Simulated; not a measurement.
# Si5N: one candidate of a structure search

Aim: relax a trial structure of Si5N and see where it ends.

Method: DFT PBE, scalar-relativistic, plane waves, PAW.

## (1) Starting point

The structure is cubic, space group F-43m (No. 216). Conventional cell: a = 7.186 Å, b = 7.186 Å, c = 7.186 Å, α = 90.00°, β = 90.00°, γ = 90.00°. Around Si (site symmetry 3m) lie 3 Si at 2.16 Å. Around Si (site symmetry -43m) lie 12 Si at 2.95 Å and 4 N at 3.11 Å. Around N (site symmetry -43m) lie 16 Si at 3.03 to 3.11 Å.

As a file:

```
CELL_PARAMETERS angstrom
0.00000 3.59324 3.59324
3.59324 0.00000 3.59324
3.59324 3.59324 0.00000
ATOMIC_POSITIONS crystal
Si 0.85638 0.85638 0.85638
Si 0.85638 0.85638 0.43086
Si 0.85638 0.43086 0.85638
Si 0.43086 0.85638 0.85638
Si 0.50000 0.50000 0.50000
N 0.25000 0.25000 0.25000
```

The cell is invented: random cell by space group and Wyckoff sites (F-43m, No. 216). Lengths come from tabulated atomic sizes and are only a guess.

## (2) The guess as it stands, on a coarse mesh

File input.yaml:

```yaml
crystal:
  lattice:
    - [0.0, 3.59324145, 3.59324145]
    - [3.59324145, 0.0, 3.59324145]
    - [3.59324145, 3.59324145, 0.0]
  atoms:
    - { symbol: Si, position: [0.85637852, 0.85637852, 0.85637852] }
    - { symbol: Si, position: [0.85637852, 0.85637852, 0.43086444] }
    - { symbol: Si, position: [0.85637852, 0.43086444, 0.85637852] }
    - { symbol: Si, position: [0.43086444, 0.85637852, 0.85637852] }
    - { symbol: Si, position: [0.5, 0.5, 0.5] }
    - { symbol: "N", position: [0.25, 0.25, 0.25] }
basis:
  ecutwfc: 420
kpoints:
  mp_grid: { grid: [4, 4, 4] }
hamiltonian:
  xc: pbe
scf:
  occupations: { method: gaussian, width: 0.1 }
  lower_state_search: "off"
output:
  forces: true
  stress: true
  eigenvalues: true
```

Run with:

```bash
$ dft run input.yaml --threads 1 --pin off --max-ram 2560MiB --backend cpu --events-out ev --progress --plain --runs-dir out
```

Log, cut to the lines that bear on the results:

```text
[...]
SCF converged after 6 iterations
Free energy (F): -3552.438578 eV
[...]
E sigma→0 (E₀):  -3552.427460 eV
Entropy (-TS):   -0.022235 eV (-3.706 meV/atom)
Fermi energy:    7.976329 eV
[...]
--- Forces (eV/Å), atoms counted from 1 ---
  atom   1  Si     4.37875002     4.37875002     4.37875002
  atom   2  Si    -4.37875002    -4.37875002     4.37875002
  atom   3  Si    -4.37875002     4.37875002    -4.37875002
  atom   4  Si     4.37875002    -4.37875002    -4.37875002
  atom   5  Si    -0.00000000     0.00000000     0.00000000
  atom   6  N      0.00000000     0.00000000     0.00000000
[...]
--- Stress (GPa, compression-positive) ---
        9.805135      -0.000000      -0.000000
        0.000000       9.805135       0.000000
       -0.000000       0.000000       9.805135
  P = ⅓ Tr σ = 9.8051 GPa (98.051 kbar)
--- Band table (eV; the first three rows and the last of 8) ---
  k-point 0: bands = ["-6.6681", "-3.8985", "1.1484", "1.8616", "1.8616", "1.8616", "3.2469", "4.2117", "4.2117", "4.2117", "6.2035", "6.2035", "6.2035", "6.4885", "6.4885", "11.2761", "11.2761", "11.2761", "14.2263"]
[...]
```

Wall time 2.4 s (1 thread of Intel Xeon at 2.70GHz, shared host); peak memory 0.31 GiB.

Read-out: pressure 9.8 GPa, largest force 7.58 eV/Å, gap on this mesh none (metal). A guess like this is first relaxed loosely on the coarse mesh.

## (3) Spin check on a coarse mesh

input.yaml, as its differences from that of step 2:

```diff
@@ -11,3 +11,3 @@
     - { symbol: Si, position: [0.5, 0.5, 0.5] }
-    - { symbol: "N", position: [0.25, 0.25, 0.25] }
+    - { symbol: "N", position: [0.25, 0.25, 0.25], spin: 1.0 }
 basis:
@@ -25 +25,4 @@
   eigenvalues: true
+  populations: true
+magnetization:
+  spin_polarized: true
```

Run with:

```bash
$ dft run input.yaml --threads 1 --pin off --max-ram 2560MiB --backend cpu --events-out ev --progress --plain --runs-dir out
```

Log, cut to the lines that bear on the results:

```text
[...]
SCF converged after 14 iterations
Magnetization: 0.3795 μB (12.6897 up, 12.3103 down)
Absolute magnetization: 0.7817 μB (∫|ρ↑−ρ↓|, with the PAW one-centre terms)
Spin contamination: 0.0762 ħ² per cell (⟨S²⟩ above its minimum at these occupations)
Per-site moments (μB) at R_I (Å): [(-0.016555164987827237, 0.8919474881010064), (-0.01655516498782728, 0.8919474881010064), (-0.016555164987827234, 0.8919474881010064), (-0.016555164987827276, 0.8919474881010064), (-0.00785204950939335, 1.2159918766826756), (0.5702996157503567, 1.2491826390999905)]
Free energy (F): -3552.458764 eV
[...]
E sigma→0 (E₀):  -3552.457191 eV
Entropy (-TS):   -0.003145 eV (-0.524 meV/atom)
Fermi energy:    7.997071 eV
[...]
--- Forces (eV/Å), atoms counted from 1 ---
  atom   1  Si     4.38597022     4.38597022     4.38597022
  atom   2  Si    -4.38597022    -4.38597022     4.38597022
[...]
  atom   4  Si     4.38597022    -4.38597022    -4.38597022
  atom   5  Si    -0.00000000    -0.00000000    -0.00000000
  atom   6  N      0.00000000     0.00000000     0.00000000
[...]
--- Stress (GPa, compression-positive) ---
       10.085841      -0.000000      -0.000000
        0.000000      10.085841       0.000000
       -0.000000       0.000000      10.085841
  P = ⅓ Tr σ = 10.0858 GPa (100.858 kbar)
--- Band table (eV; the first three rows and the last of 16) ---
  k-point 0 ↑: bands = ["-6.7041", "-4.2656", "1.1372", "1.8941", "1.8941", "1.8941", "3.2665", "4.2358", "4.2358", "4.2358", "5.9280", "5.9280", "5.9280", "6.5320", "6.5320", "11.1698", "11.1698", "11.1698", "14.2479"]
[...]
--- Löwdin populations: 6 sites ---
  site symbol       q [e]    m [muB]
     0     Si      3.7685    -0.0490
     1     Si      3.7685    -0.0490
     2     Si      3.7685    -0.0490
     3     Si      3.7685    -0.0490
     4     Si      3.7605    -0.0158
     5      N      5.5677     0.6119
  spilling = 0.023917 (of n_electrons = 25.000000)
```

Wall time 4.9 s (1 thread of Intel Xeon at 2.70GHz, shared host); peak memory 0.34 GiB.

By site:

```tsv
atom	moment in the atom's sphere (μB)	Löwdin electrons
Si1	-0.02	3.77
Si2	-0.02	3.77
Si3	-0.02	3.77
Si4	-0.02	3.77
Si5	-0.01	3.76
N6	0.57	5.57
```

The Löwdin counts miss 0.60 of the 25 electrons, which the atomic orbitals do not span, so they are no charges.

The same cell is solved with trial moments on N. The largest site moment that stays is 0.57 μB and the cell's total 0.38 μB. 

## (4) A loose first relaxation

input.yaml, as its differences from that of step 3:

```diff
@@ -28 +28,6 @@
   spin_polarized: true
+relax:
+  adjacent_minimum: "off"
+  f_tol: 0.04
+  max_steps: 70
+  cell: { stress_tol: 0.4 }
```

Run with:

```bash
$ dft run input.yaml --threads 1 --pin off --max-ram 2560MiB --backend cpu --events-out ev --progress --plain --runs-dir out
```

Log:

```text
Warning: RAYON_NUM_THREADS=1 ignored (pool sized by the plan → 1); use --threads N
Engine: dft, x86_64-unknown-linux-gnu
Pseudopotentials: kind: paw
Pseudopotential: Si, paw, valence charge 4, recommended cutoff 420 eV (normal), Si.paw
Pseudopotential: N, paw, valence charge 5, recommended cutoff 420 eV (normal), N.paw
Functional definition: PBE
  parameter kappa = 0.804
  parameter beta = 0.06672455060314922
  exchange = pbe_x(kappa = kappa, mu = beta*pi^2/3)
  correlation = pbe_c(beta = beta)
Crystal: 6 atoms, lattice volume = 92.787 Å³
Basis set: ecut = 420 eV, 1837 PW (Γ), exchange–correlation on 72×72×72 points (8 copies of the dense FFT grid, shifted against one another)
Bands: 19, of which v1, the nominal top of the filled ones, is band 13 counted from 1 (12 counted from 0)
Symmetry: 24 space group operations
Space group: F-43m (ITA 216), of the structure as read, at distance tolerance 4.5e-5 Å
Magnetic group: BNS 216.74 (UNI 1576), of the structure as read, at distance tolerance 4.5e-5 Å
k-points: 8 of 64 (time reversal used)
Non-local potential: Si, projectors of the file, l = 0: 2, l = 1: 2, l = 2: 2
Non-local potential: N, projectors of the file, l = 0: 2, l = 1: 2, l = 2: 1
PAW form: soft (Blöchl's): semilocal exchange-correlation on the pseudo side does not see the compensation charge
PAW one-centre angular grid: Si, 110 points (default); XC on 64 Gauss nodes
PAW one-centre angular grid: N, 110 points (default); XC on 64 Gauss nodes
Starting moments: Σ|m| = 1 μB on 1 of 6 sites
Initial wavefunctions: pseudopotential atomic-orbital guess
Functional: x = pbe(κ = 0.804, μ = 0.2195149727645171), c = pbe(β = 0.06672455060314922)
SCF iter   1: F=—  HF=-3555.516232 eV  |F-HF|=—  |Δ(HF+E_count)|=         —  Δρ=5.78e-2 (↑5.78e-2 ↓4.47e-2)  dr2=2.19e1  dr2_m=6.48e-2  M=0.474 μB ∫|m|=0.878 μB  β_m=0.30  ethr=3.10e-3  ⟨swp⟩=6.6  Hψ=1983  notcnv=0
preconditioner: auto → Kerker (q_TF=auto, 2.193 Å⁻¹)  [metal: Δε(μ)=0.029 eV  Ē_g=7.988 eV  σ=0.100 eV  W_gap=0.16  n_scr=14 (ndim 8)  ℏωp=19.3 eV  f_vac=0.000  D(μ)=4.61/eV (n_scr^D=50)]
spin=Collinear: Kerker preconditioning applied to the charge; magnetization (m = ρ↑ − ρ↓) channel mixes plain (no charge-response kernel on spin).
SCF iter   2: F=—  HF=-3553.419328 eV  |F-HF|=—  |Δ(HF+E_count)|=    2.10e0  Δρ=2.71e-2 (↑2.46e-2 ↓2.71e-2)  dr2=3.94e0  dr2_m=7.30e-3  M=0.539 μB ∫|m|=0.866 μB  β_m=0.30  ethr=3.10e-3  ⟨swp⟩=3.0  Hψ=750  notcnv=0  defer=12
SCF iter   3: F=—  HF=-3552.891467 eV  |F-HF|=—  |Δ(HF+E_count)|=   5.28e-1  Δρ=1.37e-2 (↑1.31e-2 ↓1.37e-2)  dr2=1.59e0  dr2_m=2.11e-3  M=0.496 μB ∫|m|=1.023 μB  β_m=0.30  ethr=3.10e-3  ⟨swp⟩=2.2  Hψ=627  notcnv=0  defer=11
SCF iter   4: F=—  HF=-3552.458118 eV  |F-HF|=—  |Δ(HF+E_count)|=   4.33e-1  Δρ=4.35e-3 (↑2.80e-3 ↓4.35e-3)  dr2=4.35e-2  dr2_m=4.41e-3  M=0.412 μB ∫|m|=0.963 μB  β_m=0.30  ethr=3.10e-3  ⟨swp⟩=3.1  Hψ=617  notcnv=0  defer=11
SCF iter   5: F=—  HF=-3552.456198 eV  |F-HF|=—  |Δ(HF+E_count)|=   1.92e-3  Δρ=2.95e-3 (↑2.95e-3 ↓1.59e-3)  dr2=1.41e-2  dr2_m=2.11e-3  M=0.412 μB ∫|m|=0.973 μB  β_m=1.00  ethr=1.74e-4  ⟨swp⟩=1.5  Hψ=433  notcnv=0  defer=12
SCF iter   6: F=—  HF=-3552.457852 eV  |F-HF|=—  |Δ(HF+E_count)|=   1.65e-3  Δρ=1.62e-3 (↑3.49e-4 ↓1.62e-3)  dr2=3.83e-3  dr2_m=6.32e-4  M=0.387 μB ∫|m|=0.931 μB  β_m=0.30  ethr=5.66e-5  ⟨swp⟩=2.3  Hψ=448  notcnv=0  defer=12
SCF iter   7: F=—  HF=-3552.457646 eV  |F-HF|=—  |Δ(HF+E_count)|=   2.05e-4  Δρ=8.92e-4 (↑6.41e-4 ↓8.92e-4)  dr2=2.86e-4  dr2_m=4.72e-4  M=0.387 μB ∫|m|=0.923 μB  β_m=0.30  ethr=1.53e-5  ⟨swp⟩=1.1  Hψ=294  notcnv=0  defer=12
Mixer restart at iter 7: flushing history
spin-set hold released at iteration 7 (site moments contracting): the magnetisation degrees of freedom join the quasi-Newton model from the next iteration; the mixer history was flushed
SCF iter   8: F=—  HF=-3552.457729 eV  |F-HF|=—  |Δ(HF+E_count)|=   8.24e-5  Δρ=7.10e-4 (↑7.10e-4 ↓7.06e-4)  dr2=9.24e-5  dr2_m=4.11e-4  M=0.386 μB ∫|m|=0.913 μB  β_m=0.65  ethr=1.15e-6  ⟨swp⟩=1.5  Hψ=310  notcnv=0  defer=12
SCF iter   9: F=—  HF=-3552.458287 eV  |F-HF|=—  |Δ(HF+E_count)|=   5.58e-4  Δρ=1.08e-3 (↑1.47e-4 ↓1.08e-3)  dr2=1.54e-3  dr2_m=3.16e-4  M=0.382 μB ∫|m|=0.875 μB  β_m=0.33  ethr=3.70e-7  ⟨swp⟩=2.0  Hψ=483  notcnv=0  defer=12  recentre
SCF iter  10: F=—  HF=-3552.458198 eV  |F-HF|=—  |Δ(HF+E_count)|=   8.86e-5  Δρ=5.75e-4 (↑5.75e-4 ↓4.69e-4)  dr2=2.93e-5  dr2_m=2.28e-4  M=0.384 μB ∫|m|=0.878 μB  β_m=0.22  ethr=3.70e-7  ⟨swp⟩=2.0  Hψ=475  notcnv=0  defer=12
SCF iter  11: F=—  HF=-3552.458496 eV  |F-HF|=—  |Δ(HF+E_count)|=   2.97e-4  Δρ=3.77e-4 (↑3.77e-4 ↓3.58e-4)  dr2=4.69e-6  dr2_m=1.14e-4  M=0.382 μB ∫|m|=0.847 μB  β_m=0.63  ethr=1.17e-7  ⟨swp⟩=2.1  Hψ=507  notcnv=0  defer=12
SCF iter  12: F=—  HF=-3552.458767 eV  |F-HF|=—  |Δ(HF+E_count)|=   2.71e-4  Δρ=2.13e-5 (↑2.13e-5 ↓1.86e-5)  dr2=8.56e-7  dr2_m=1.76e-7  M=0.379 μB ∫|m|=0.784 μB  β_m=0.82  ethr=1.87e-8  ⟨swp⟩=3.1  Hψ=702  notcnv=0  defer=12
SCF iter  13: F=—  HF=-3552.458764 eV  |F-HF|=—  |Δ(HF+E_count)|=   3.12e-6  Δρ=8.57e-6 (↑7.39e-6 ↓8.57e-6)  dr2=2.41e-7  dr2_m=2.09e-8  M=0.379 μB ∫|m|=0.782 μB  β_m=0.91  ethr=3.42e-9  ⟨swp⟩=2.1  Hψ=473  notcnv=0  defer=12
iter 14 did not close the SCF: its close was put off until two iterations running show no level that it waits for move by more than its bar (scf_convergence_deferred on its scf_iter line)
SCF iter  14: F=-3552.458764 eV  HF=-3552.458764 eV  |F-HF|=2.41e-10  |Δ(HF+E_count)|=   8.53e-8  Δρ=8.18e-7 (↑3.78e-7 ↓8.18e-7)  dr2=9.90e-10  dr2_m=1.46e-10  M=0.379 μB ∫|m|=0.782 μB  β_m=0.95  ethr=4.00e-10  ⟨swp⟩=8.8  Hψ=1543  notcnv=0
iter 15 did not close the SCF: its close was put off until two iterations running show no level that it waits for move by more than its bar (scf_convergence_deferred on its scf_iter line)
SCF iter  15: F=-3552.458764 eV  HF=-3552.458764 eV  |F-HF|=1.24e-10  |Δ(HF+E_count)|=  3.45e-10  Δρ=1.78e-7 (↑1.59e-7 ↓1.78e-7)  dr2=1.65e-10  dr2_m=6.15e-12  M=0.379 μB ∫|m|=0.782 μB  β_m=0.98  ethr=3.96e-12  ⟨swp⟩=1.0  Hψ=876  notcnv=0
SCF iter  16: F=-3552.458764 eV  HF=-3552.458764 eV  |F-HF|=1.23e-11  |Δ(HF+E_count)|=  1.73e-11  Δρ=5.48e-8 (↑5.48e-8 ↓4.73e-8)  dr2=1.58e-11  dr2_m=3.61e-13  M=0.379 μB ∫|m|=0.782 μB  ethr=1.00e-12  ⟨swp⟩=1.0  Hψ=667  notcnv=0
SCF 1 converged in 16 iterations: F = -3552.458764 eV  dr2 = 1.58e-11
relax step   1: F+E_penalty+E_count = -3552.45876378 eV  Δ(F+E_penalty+E_count) = +0.000e0 eV  max|allowed force component| = 4.386e0 eV/Å  Δτ_max = 0.0000 Å  P = +10.086 GPa  Ω = 92.787 Å³  (16 SCF iters, dr2 threshold 1.00e-7 eV, accepted)
[... 22 lines left out ...]
relax step   2: F+E_penalty+E_count = -3555.01553459 eV  Δ(F+E_penalty+E_count) = -2.557e0 eV  max|allowed force component| = 1.940e0 eV/Å  Δτ_max = 0.1515 Å  P = +10.186 GPa  Ω = 80.054 Å³  energy of the carried Pulay correction = +1.143e-2 eV  (12 SCF iters, dr2 threshold 6.00e-7 eV, accepted)
[... 24 lines left out ...]
relax step   3: F+E_penalty+E_count = -3555.63314964 eV  Δ(F+E_penalty+E_count) = -6.176e-1 eV  max|allowed force component| = 4.423e-1 eV/Å  Δτ_max = 0.0653 Å  P = +2.458 GPa  Ω = 83.374 Å³  energy of the carried Pulay correction = +8.290e-3 eV  (15 SCF iters, dr2 threshold 6.00e-7 eV, accepted)
[... 21 lines left out ...]
relax step   4: F+E_penalty+E_count = -3555.67882848 eV  Δ(F+E_penalty+E_count) = -4.568e-2 eV  max|allowed force component| = 4.208e-2 eV/Å  Δτ_max = 0.0259 Å  P = +0.240 GPa  Ω = 85.059 Å³  energy of the carried Pulay correction = +6.742e-3 eV  (11 SCF iters, dr2 threshold 6.00e-7 eV, accepted)
[... 21 lines left out ...]
relax step   5: F+E_penalty+E_count = -3555.67914975 eV  Δ(F+E_penalty+E_count) = -3.213e-4 eV  max|allowed force component| = 2.287e-3 eV/Å  Δτ_max = 0.0023 Å  P = +0.019 GPa  Ω = 85.261 Å³  energy of the carried Pulay correction = +6.558e-3 eV  (14 SCF iters, dr2 threshold 1.11e-7 eV, accepted)
[... 19 lines left out ...]
relax step   6: F+E_penalty+E_count = -3555.67531657 eV  Δ(F+E_penalty+E_count) = +3.833e-3 eV  max|allowed force component| = 2.217e-3 eV/Å  Δτ_max = 0.0000 Å  P = -0.073 GPa  Ω = 85.261 Å³  stress off target by 7.29e-2 GPa  SCF on the basis re-selected at this cell (its energy is not comparable with the rows above)  (9 SCF iters)
basis re-selected at this cell: Δ(F+E_penalty+E_count) = +3.833e-3 eV, ΔP = -0.092 GPa vs the last step (what re-selecting the basis moved, of the pressure what is left beyond the Pulay correction that the steps carried, after the strain that the cell walked since its last selection, with what the two solves' SCF thresholds leave and, on support functions, any second-order correction that the steps lacked; it is no measure of the basis error at this ecutwfc). This SCF's stress stands 7.29e-2 GPa from its target on what of the cell is left free (relax.cell.stress_tol is 4.00e-1 GPa) and its largest allowed force component is 2.22e-3 eV/Å (relax.f_tol is 4.00e-2 eV/Å): within both
SCF converged after 9 iterations
Magnetization: 0.1181 μB (12.5591 up, 12.4409 down)
Absolute magnetization: 0.1391 μB (∫|ρ↑−ρ↓|, with the PAW one-centre terms)
Spin contamination: 0.0021 ħ² per cell (⟨S²⟩ above its minimum at these occupations)
Per-site moments (μB) at R_I (Å): [(0.002745201375311924, 1.0133361809862322), (0.00274520137531196, 1.0133361809862322), (0.002745201375311942, 1.0133361809862322), (0.0027452013753119266, 1.0133361809862322), (-4.391998466501705e-5, 1.1954157903590816), (0.1062954229040781, 1.1942209593051372)]
Free energy (F): -3555.675317 eV
Harris-Foulkes:  -3555.675317 eV  (|F-HF|=4.55e-13)
Internal energy: -3555.654752 eV  (E = F + TS)
E sigma→0 (E₀):  -3555.665034 eV
Entropy (-TS):   -0.020565 eV (-3.427 meV/atom)
Fermi energy:    9.416045 eV
--- Per-component energies (eV) ---
  E_band       = 88.660222
  E_kinetic    = 324.173372
  E_local      = -207.091147  (includes V_loc(G=0)·N_el)
  E_nonlocal   = 175.039464
  E_hartree    = 66.769559
  E_xc         = -336.588141
  E_vxc        = -310.579765  (∫ρ·V_xc dr)
  E_paw        = -2686.147806  (= ΣΔE_a)
  E_vpaw       = -26.420935  (= ΣTr[D̂ρ^β])
  E_aug_tail   = 0.000110  (compensation charges beyond the density's cutoff)
  E_ewald      = -891.810164
  E_smearing   = -0.020565  (= −TS)
  E_closure    = -0.000000  (closes the sum)
  Σ components = -3555.675317   (vs F -3555.675317, Δ=0.00e0)
--- Forces (eV/Å), atoms counted from 1 ---
  atom   1  Si    -0.00221653    -0.00221653    -0.00221653
  atom   2  Si     0.00221653     0.00221653    -0.00221653
  atom   3  Si     0.00221653    -0.00221653     0.00221653
  atom   4  Si    -0.00221653     0.00221653     0.00221653
  atom   5  Si    -0.00000000     0.00000000     0.00000000
  atom   6  N      0.00000000     0.00000000     0.00000000
  max |Σ_I F_I| component: 1.87e-16 eV/Å
--- Stress (GPa, compression-positive) ---
       -0.072880      -0.000000      -0.000000
       -0.000000      -0.072880      -0.000000
       -0.000000      -0.000000      -0.072880
  P = ⅓ Tr σ = -0.0729 GPa (-0.729 kbar)
--- Band table (eV; the first three rows and the last of 16) ---
  k-point 0 ↑: bands = ["-5.4658", "-2.0415", "1.6744", "4.0580", "4.1898", "4.1898", "4.1898", "4.2159", "4.2159", "4.2159", "7.0153", "7.0153", "7.0153", "7.4865", "7.4865", "12.4156", "12.4156", "12.4156", "15.6940"]
  k-point 1 ↑: bands = ["-5.0004", "-2.3498", "0.2007", "2.2610", "3.2990", "3.2990", "4.7800", "4.8821", "4.8821", "6.4047", "6.4047", "7.8965", "8.7241", "9.7340", "9.7340", "10.3426", "12.2014", "12.2014", "14.8490"]
  k-point 2 ↑: bands = ["-4.0308", "-3.2615", "-0.7800", "1.7426", "3.1020", "3.1020", "4.2189", "4.2189", "6.4437", "7.5497", "8.4556", "8.4556", "9.3391", "9.3391", "10.2846", "12.1121", "12.1121", "12.4960", "13.8273"]
  k-point 7 ↓: bands = ["-3.4846", "-2.2217", "-2.1346", "-0.4106", "2.3686", "4.4658", "4.6576", "4.7233", "8.1258", "8.7972", "8.8037", "9.2576", "9.5791", "9.6223", "10.2647", "11.2171", "11.7323", "13.1754", "14.1119"]
--- Relaxed structure (5 steps of the walk, 5 accepted, 1 SCFs on fresh bases) ---
  F+E_penalty+E_count = -3555.67531657 eV   max|allowed force component| = 2.217e-3 eV/Å   (the final SCF, on the basis selected at the relaxed cell)
  cell:  # Å, volume = 85.2608 Å³
    - [-1.2893348905783322e-33, 3.4933319143885027, 3.4933319143885027]
    - [3.4933319143885027, 7.173549474435391e-33, 3.4933319143885027]
    - [3.4933319143885027, 3.4933319143885027, 2.5431290273431546e-33]
  atoms:
    - { symbol: Si, position: [0.8756875127958416, 0.8756875127958416, 0.8756875127958416] }
    - { symbol: Si, position: [0.8756875127958416, 0.8756875127958416, 0.3729374616124753] }
    - { symbol: Si, position: [0.8756875127958416, 0.3729374616124753, 0.8756875127958416] }
    - { symbol: Si, position: [0.3729374616124753, 0.8756875127958416, 0.8756875127958416] }
    - { symbol: Si, position: [0.5, 0.5, 0.5] }
    - { symbol: N, position: [0.25, 0.25, 0.25] }
--- Löwdin populations: 6 sites ---
  site symbol       q [e]    m [muB]
     0     Si      3.7588     0.0018
     1     Si      3.7588     0.0018
     2     Si      3.7588     0.0018
     3     Si      3.7588     0.0018
     4     Si      3.7480    -0.0019
     5      N      5.6451     0.1137
  spilling = 0.022865 (of n_electrons = 25.000000)
```

Wall time 36 s (1 thread of Intel Xeon at 2.70GHz, shared host); peak memory 0.36 GiB.

Relaxation path:

```csv
step,energy from step 1 (eV/cell),largest force component (eV/Å),pressure (GPa),volume (Å³)
1,0.0000,4.3860,10.09,92.79
2,-2.5568,1.9399,10.19,80.05
3,-3.1744,0.4423,2.46,83.37
4,-3.2201,0.0421,0.24,85.06
5,-3.2204,0.0023,0.02,85.26
6,-3.2166,0.0022,-0.07,85.26
```

Step 1 is the start. Step 6 repeats the geometry before it on a plane-wave basis chosen anew for that cell, so its energy need not be comparable with the rows above.

Lengths and angles in the start's conventional setting:

|  | before | after | change |
| --- | --- | --- | --- |
| a (Å) | 7.186 | 6.987 | -2.8 % |
| b (Å) | 7.186 | 6.987 | -2.8 % |
| c (Å) | 7.186 | 6.987 | -2.8 % |
| volume (Å³/atom) | 15.46 | 14.21 | -8.1 % |
| shortest distance (Å) | 2.162 | 2.457 | +13.6 % |
| space group (0.01 Å) | F-43m | F-43m | same |

The run keeps the 24 symmetry operations of the start, so it could not have lowered the symmetry.

Site by site:

```tsv
atom	moment in the atom's sphere (μB)	Löwdin electrons
Si1	0.00	3.76
Si2	0.00	3.76
Si3	0.00	3.76
Si4	0.00	3.76
Si5	0.00	3.75
N6	0.11	5.65
```

The Löwdin counts miss 0.57 of the 25 electrons, which the atomic orbitals do not span, so they are no charges.

(Part 1 of 2 ends here.)
